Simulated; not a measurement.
Working through energies of removing a hydrogen of BF₃H₃P, SMILES F[B-](F)(F)[PH3+]

With the Python package of the program (0.2.0).

At the Python prompt:
```pycon
>>> import dft as az
>>> from ase import Atoms
>>> BASIS_SET = 'def2-SVPD'
>>> METHOD = 'mp2'
>>> def total_energy(molecule, charge=0, unpaired=0):
...     calc = molecule.calculation().basis(gaussian=BASIS_SET).correlation(METHOD)
...     if charge:
...         calc = calc.charge(charge)
...     if unpaired:
...         calc = calc.spin('collinear', total=unpaired)
...     report = calc.run().report
...     if report['published_state_doubts']:
...         print('  doubts:', report['published_state_doubts'])
...     return report['free_energy_ev']
...
>>> def without(molecule, index):
...     rest = az.Crystal.molecule()
...     for i, site in enumerate(molecule.cartesian_sites):
...         if i != index:
...             rest = rest.atom(site.symbol, site.position_ang)
...     return rest
...
>>> atoms = Atoms(['F', 'B', 'F', 'F', 'P', 'H', 'H', 'H'], positions=[
...     (1.0637, -1.072, 1.3579),
...     (0.4118, -0.8484, 0.0334),
...     (-0.5976, -1.8917, -0.2137),
...     (1.5239, -0.9022, -0.9887),
...     (-0.4341, 0.8365, -0.0593),
...     (-1.4377, 0.9243, 0.9443),
...     (0.5403, 1.8601, 0.189),
...     (-0.9781, 1.0362, -1.3187),
... ])
>>> system = az.Crystal.molecule_from_ase(atoms)
>>> whole = total_energy(system, 0)
>>> hydrogen = total_energy(az.Crystal.molecule().atom('H', (0, 0, 0)), 0, 1)
>>> print(f'E(molecule) = {whole:.5f} eV, E(H) = {hydrogen:.5f} eV')
E(molecule) = -18125.06053 eV, E(H) = -13.58606 eV
>>> for index in [7]:
...     radical = total_energy(without(system, index), 0, 1)
...     print(f'H{index}: homolysis {(radical + hydrogen - whole):.3f} eV')
...
H7: homolysis 4.107 eV
```

Total energies depend on the basis set; only differences at equal settings carry meaning. The geometry is a force-field or estimated start, not a minimum of this method, and the basis set is short of its limit. All parts are taken at fixed geometry, without zero-point energy. Timing: 4.9 s on 1 thread of Intel(R) Xeon(R) 6975P-C (Granite Rapids), with other jobs on the host, peak memory 0.41 GiB.
